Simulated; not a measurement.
# CsFe2As2: the cost of one run

Computed with an electronic-structure code (DFT PBE, scalar-relativistic, plane waves, PAW, unless a step's input says otherwise).

These runs use a low cutoff (300 eV) and a coarse mesh on purpose, to show what cheap settings give: their numbers aren't properties of the material.

## 1. The structure to begin with

The structure is tetragonal, space group I4/mmm (No. 139). The conventional cell has a = 3.902 Å, b = 3.902 Å, c = 15.140 Å, α = 90.00°, β = 90.00°, γ = 90.00°. Cs (site symmetry 4/mmm) is surrounded by 8 As at 3.66 Å and 4 Cs at 3.90 Å. Fe (site symmetry -4m2) is surrounded by 4 As at 2.39 Å. As (site symmetry 4mm) has 4 Fe at 2.39 Å as nearest neighbours.

As a file:

```xyz
5
Lattice="-1.9510 1.9510 7.5700 1.9510 -1.9510 7.5700 1.9510 1.9510 -7.5700" Properties=species:S:1:pos:R:3 pbc="T T T"
Cs    0.0000    0.0000    0.0000
Fe    0.0000    1.9510    3.7850
Fe    1.9510    0.0000    3.7850
As    0.0000    0.0000    5.1718
As    0.0000    0.0000    9.9682
```

The moments start at Fe 2.50 μB.

## 2. Full relaxation

input.yaml

```yaml
crystal:
  lattice:
    - [-1.951, 1.951, 7.57]
    - [1.951, -1.951, 7.57]
    - [1.951, 1.951, -7.57]
  atoms:
    - { symbol: Cs, position: [0.0, 0.0, 0.0] }
    - { symbol: Fe, position: [0.75, 0.25, 0.5], spin: 2.5 }
    - { symbol: Fe, position: [0.25, 0.75, 0.5], spin: 2.5 }
    - { symbol: As, position: [0.3416, 0.3416, 0.0] }
    - { symbol: As, position: [0.6584, 0.6584, 0.0] }
basis:
  ecutwfc: 300
  ecutrho_ratio: 4
kpoints:
  mp_grid: { grid: [6, 6, 6] }
hamiltonian:
  xc: pbe
scf:
  occupations: { method: gaussian, width: 0.05 }
output:
  forces: true
  stress: true
  eigenvalues: true
  populations: true
magnetization:
  spin_polarized: true
relax:
  f_tol: 0.01
  max_steps: 60
  cell: { stress_tol: 0.04 }
```

Run with:

```bash
dft run input.yaml --threads 1 --pin off --max-ram 2560MiB --backend cpu --events-out ev --progress --plain --runs-dir out
```

Q: Estimate wall time and peak memory on 1 thread of Arm Neoverse N1, shared host.

About 14 min, with a peak of 0.49 GiB.
